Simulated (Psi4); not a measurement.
# BNH2F2 (SMILES NB(F)F): wB97M-V/6-31G(d) (spherical functions, sweep point 4)

What is the vertical singlet–triplet gap of BNH2F2 at wB97M-V/6-31G* (spherical functions, sweep point 4)? 

Program for the calculation: Psi4 1.11.

4 further runs of the same task are left out: 4 set aside as unsound or not needed.

### Step 1. The molecule

BNH2F2: 6 atoms, total charge 0, spin state singlet. SMILES: `NB(F)F`. Geometry: relaxed at PBE0-D4/def2-TZVP.

Bond lengths: N1–B2 1.392 Å, B2–F3 1.330 Å, B2–F4 1.330 Å, N1–H5 1.003 Å, N1–H6 1.003 Å. Angles: N1–B2–F3 121.2°, N1–B2–F4 121.2°, F3–B2–F4 117.6°, B2–N1–H5 122.4°, B2–N1–H6 122.4°, H5–N1–H6 115.2°.

### Step 2. A single-point energy at wB97M-V/6-31G(d) (spherical functions, sweep point 4)

Contents of calc.dat:

```
memory 1.6 GB

molecule {
  0 1
  N     -0.39816529     1.29937568    -0.29630906
  B      0.36906351    -1.16161465     0.22903481
  F     -1.26120322    -2.88391104     1.05881355
  F      2.75843322    -1.87423037    -0.08069131
  H      0.80313360     2.62577445    -0.92350916
  H     -2.19170436     1.87347448    -0.07445521
  units au
  symmetry c1
}

set basis 6-31G*
set reference rks
set puream true
set scf_type pk
set dft_radial_points 99
set dft_spherical_points 590
set d_convergence 1e-05
set e_convergence 1e-05

energy_value, wavefunction = energy('wb97m-v', return_wfn=True)
```

Started as:

```sh
$ psi4 -n 1 calc.dat calc.out
```

calc.out:

```text
[...]
  Running in c1 symmetry.
[...]
  Nuclear repulsion =  112.807430897281947
[...]
  Multiplicity = 1
[...]
  Nalpha       = 16
  Nbeta        = 16
[...]
    Number of basis functions: 60
[...]
   @RKS iter   1:  -280.41938222830777   -5.82792e-01   1.03699e-02 DIIS/ADIIS
[...]
   @RKS iter   7:  -280.56996972356433   -2.56595e-07   2.25541e-06 DIIS
[...]
    Orbital Energies [Eh]
    ---------------------
    Doubly Occupied:
       1A    -24.901036     2A    -24.901023     3A    -14.511638
       4A     -6.983844     5A     -1.337814     6A     -1.309874
       7A     -0.996844     8A     -0.670687     9A     -0.643996
      10A     -0.618557    11A     -0.582732    12A     -0.574546
      13A     -0.512952    14A     -0.507473    15A     -0.495879
      16A     -0.388526
[...]
  @RKS Final Energy:  -280.56996972356433
   => Energetics <=
    Nuclear Repulsion Energy =            112.8074308972819466
    One-Electron Energy =                -612.0109064464041921
    Two-Electron Energy =                 242.2827155723013561
    DFT Exchange-Correlation Energy =     -23.7814512569138827
    Empirical Dispersion Energy =           0.0000000000000000
    VV10 Nonlocal Energy =                  0.1322415101704559
    Total Energy =                       -280.5699697235643271
[...]
 Multipole Moments:
 ------------------------------------------------------------------------------------
     Multipole            Electronic (a.u.)      Nuclear  (a.u.)        Total (a.u.)
 ------------------------------------------------------------------------------------
 L = 1.  Multiply by 2.5417464519 to convert [e a0] to [Debye]
 Dipole X            :          1.1204376           -1.4206992           -0.3002616
 Dipole Y            :         -3.5942154            4.5574873            0.9632719
 Dipole Z            :          0.7672197           -0.9727998           -0.2055800
 Magnitude           :                                                    1.0297150
[...]
```

Run time: 98 s. Hardware: 1 thread of Intel Xeon Platinum 8259CL at 2.50GHz (Skylake/Cascade Lake), shared host; peak memory 0.91 GiB.

### Step 3. The triplet

Contents of calc.inp:

```
memory 1600 mb

molecule geom {
  0 3
  N     -0.39816529     1.29937568    -0.29630906
  B      0.36906351    -1.16161465     0.22903481
  F     -1.26120322    -2.88391104     1.05881355
  F      2.75843322    -1.87423037    -0.08069131
  H      0.80313360     2.62577445    -0.92350916
  H     -2.19170436     1.87347448    -0.07445521
  units bohr
  symmetry c1
}

set basis 6-31G*
set reference uks
set puream true
set scf_type pk
set dft_radial_points 99
set dft_spherical_points 590
set d_convergence 1e-05
set e_convergence 1e-05
set maxiter 150

energy_value, wavefunction = energy("wb97m-v", return_wfn=True)
```

Started as:

```sh
$ psi4 calc.inp calc.out -n 1
```

calc.out:

```text
[...]
  Running in c1 symmetry.
[...]
  Nuclear repulsion =  112.807430897281947
[...]
  Multiplicity = 3
[...]
  Nalpha       = 17
  Nbeta        = 15
[...]
    Number of basis functions: 60
[...]
   @UKS iter   1:  -280.15806770998432   -3.21478e-01   7.80738e-03 ADIIS/DIIS
[...]
   @UKS iter   8:  -280.24844468262120   -2.68922e-06   4.32244e-06 DIIS
[...]
   @S^2 Observed:                2.004221948E+00
[...]
    Orbital Energies [Eh]
    ---------------------
    Alpha Occupied:
       1A    -24.837677     2A    -24.837667     3A    -14.663719
       4A     -6.877153     5A     -1.277293     6A     -1.250622
       7A     -1.125885     8A     -0.737837     9A     -0.717303
      10A     -0.586706    11A     -0.577520    12A     -0.545903
      13A     -0.500676    14A     -0.475156    15A     -0.467983
      16A     -0.442081    17A     -0.063992
    Alpha Virtual:
      18A      0.097264    19A      0.152809    20A      0.269935
      21A      0.334048    22A      0.434832    23A      0.514189
      24A      0.612039    25A      0.682398    26A      0.718193
[...]
  @UKS Final Energy:  -280.24844468262120
   => Energetics <=
    Nuclear Repulsion Energy =            112.8074308972819466
    One-Electron Energy =                -612.1483123409038853
    Two-Electron Energy =                 242.7467961663854510
    DFT Exchange-Correlation Energy =     -23.7861911064165490
    Empirical Dispersion Energy =           0.0000000000000000
    VV10 Nonlocal Energy =                  0.1318317010317647
    Total Energy =                       -280.2484446826211979
[...]
 Multipole Moments:
 ------------------------------------------------------------------------------------
     Multipole            Electronic (a.u.)      Nuclear  (a.u.)        Total (a.u.)
 ------------------------------------------------------------------------------------
 L = 1.  Multiply by 2.5417464519 to convert [e a0] to [Debye]
 Dipole X            :          0.6425417           -1.4206992           -0.7781576
 Dipole Y            :         -2.0603335            4.5574873            2.4971538
 Dipole Z            :          0.4408482           -0.9727998           -0.5319515
 Magnitude           :                                                    2.6691344
[...]
```

Wall time 1.9 min (1 thread of Intel Xeon Platinum 8259CL at 2.50GHz (Skylake/Cascade Lake), shared host); peak memory 0.91 GiB.

### Step 4. What came out

At wB97M-V/6-31G* (spherical functions, sweep point 4):

| quantity | value |
| --- | --- |
| singlet: total energy | -280.56997 Eh |
| singlet: dipole moment | 2.62 D |
| singlet: HOMO energy | -10.57 eV |
| singlet: LUMO energy | 4.45 eV |
| singlet: HOMO–LUMO gap | 15.02 eV |
| triplet: total energy | -280.24844 Eh |
| triplet: dipole moment | 6.78 D |
| triplet: HOMO energy (highest over α and β) | -1.74 eV |
| triplet: ⟨S²⟩ | 2.004 |
| vertical energy of the triplet above the singlet | 8.749 eV |

At this shape the triplet lies 8.75 eV (202 kcal/mol) above the singlet.
